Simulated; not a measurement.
# InCuO4: the cost of one run

Method: DFT r2SCAN, scalar-relativistic, plane waves, PAW.

## Step 1: Starting point

The structure is orthorhombic, space group Cmcm (No. 63). Conventional cell: a = 5.765 Å, b = 8.542 Å, c = 6.592 Å, α = 90.00°, β = 90.00°, γ = 90.00°. V (site symmetry m2m) has 4 O at 1.67 to 1.79 Å as nearest neighbours. In (site symmetry 2/m) is surrounded by 6 O at 2.16 Å. O (site symmetry m) is surrounded by 1 V at 1.67 Å and 1 In at 2.16 Å. O (site symmetry m) has 1 V at 1.79 Å and 2 In at 2.16 Å as nearest neighbours.

As a file:

```
V In O
1.0
     2.88250   -4.27100    0.00000
     2.88250    4.27100    0.00000
     0.00000    0.00000    6.59200
V In O
2 2 8
Cartesian
  2.8825 -1.1738 1.6480
  2.8825 1.1738 4.9440
  0.0000 0.0000 0.0000
  0.0000 0.0000 3.2960
  2.8825 -2.1329 0.2861
  2.8825 2.1329 3.5821
  2.8825 2.1329 6.3059
  2.8825 -2.1329 3.0099
  4.3774 -0.1819 1.6480
  1.3876 0.1819 4.9440
  4.3774 0.1819 4.9440
  1.3876 -0.1819 1.6480
```

The structure comes from the Crystallography Open Database.

## Step 2: One element swapped, cell strained: V → Cu, first probe

The change: Cu takes all sites of V, and lengths are scaled by 0.977 as a first guess of the size; strain xx, yy, zz, yz, xz, xy = -3.0, +4.2, -0.6, +0.0, +0.0, +0.0 %; atoms moved by 0.10 Å root mean square, at most 0.16 Å.

Input file input.yaml:

```yaml
crystal:
  lattice:
    - [2.733790804, -4.3505284955, 0.0]
    - [2.733790804, 4.3505284955, 0.0]
    - [0.0, 0.0, 6.4043675762]
  atoms:
    - { symbol: Cu, position: [0.6259157114, 0.3740842886, 0.25], spin: 1.0 }
    - { symbol: Cu, position: [0.3740842886, 0.6259157114, 0.75], spin: 1.0 }
    - { symbol: In, position: [0.0, 0.0, 0.0] }
    - { symbol: In, position: [0.0, 0.0, 0.5] }
    - { symbol: O, position: [0.7329412485, 0.2670587515, 0.0332484115] }
    - { symbol: O, position: [0.2670587515, 0.7329412485, 0.5332484115] }
    - { symbol: O, position: [0.2670587515, 0.7329412485, 0.9667515885] }
    - { symbol: O, position: [0.7329412485, 0.2670587515, 0.4667515885] }
    - { symbol: O, position: [0.7831694843, 0.7403299665, 0.25] }
    - { symbol: O, position: [0.2168305157, 0.2596700335, 0.75] }
    - { symbol: O, position: [0.7403299665, 0.7831694843, 0.75] }
    - { symbol: O, position: [0.2596700335, 0.2168305157, 0.25] }
basis:
  ecutwfc: 500
kpoints:
  mp_grid: { grid: [4, 4, 4] }
hamiltonian:
  xc: r2scan
scf:
  occupations: { method: gaussian, width: 0.1 }
  lower_state_search: "off"
output:
  forces: true
  stress: true
  eigenvalues: true
  populations: true
magnetization:
  spin_polarized: true
```

On the command line:

```sh
$ dft run input.yaml --threads 2 --pin off --max-ram 3584MiB --backend cpu --events-out ev --progress --plain --runs-dir out
```

What time and memory should one allow on 2 threads of Arm Neoverse V1, shared host?

About 99 s, with a peak of 1 GiB.
